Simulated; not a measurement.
# RbS3N: the cost of one run

Program: an electronic-structure code. Level of theory: DFT r2SCAN, scalar-relativistic, plane waves, PAW. These are calculated values, not measurements.

1 further run of the same task is left out (it didn't finish).

### 1 The system as given

It takes space group R3m (No. 160, trigonal). The conventional cell has a = 5.639 Å, b = 5.639 Å, c = 10.381 Å, α = 90.00°, β = 90.00°, γ = 120.00°. Around Rb (site symmetry 3m) lie 9 O at 2.92 to 3.13 Å. N (site symmetry 3m) is surrounded by 3 O at 1.27 Å. Around O (site symmetry m) lie 1 N at 1.27 Å.

As a file:

```xyz
5
Lattice="2.8197 1.6280 3.4603 -2.8197 1.6280 3.4603 0.0000 -3.2559 3.4603" Properties=species:S:1:pos:R:3 pbc="T T T"
Rb    0.0000    0.0000    5.2432
N     0.0000    0.0000   10.0305
O    -1.7213    0.9938    3.0996
O     1.7213    0.9938    3.0996
O     0.0000   -1.9876    3.0996
```

The structure comes from the Materials Project (structure only).

### 2 One element swapped, cell strained: O → S, first probe

What differs from the listed cell: S takes all sites of O, and lengths are scaled by 1.144 as a first guess of the size; strain xx, yy, zz, yz, xz, xy = +3.8, +3.8, +3.8, +0.0, +0.0, +0.0 %.

The input, input.yaml:

```yaml
crystal:
  lattice:
    - [3.3483720799, 1.9331835217, 4.1090052307]
    - [-3.3483720799, 1.9331835217, 4.1090052307]
    - [0.0, -3.8663670434, 4.1090052307]
  atoms:
    - { symbol: Rb, position: [0.505086, 0.505086, 0.505086] }
    - { symbol: "N", position: [0.966257, 0.966257, 0.966257] }
    - { symbol: S, position: [0.0951, 0.705558, 0.0951] }
    - { symbol: S, position: [0.705558, 0.0951, 0.0951] }
    - { symbol: S, position: [0.0951, 0.0951, 0.705558] }
basis:
  ecutwfc: 500
kpoints:
  mp_grid: { grid: [3, 3, 3] }
hamiltonian:
  xc: r2scan
scf:
  occupations: { method: gaussian, width: 0.1 }
output:
  forces: true
  stress: true
  eigenvalues: true
```

Command:

```sh
dft run input.yaml --threads 1 --pin off --max-ram 2560MiB --backend cpu --events-out ev --progress --plain --runs-dir out
```

Q: Estimate wall time and peak memory on 1 thread of Arm Neoverse V2, shared host.

About 7.6 s, with a peak of 0.76 GiB.
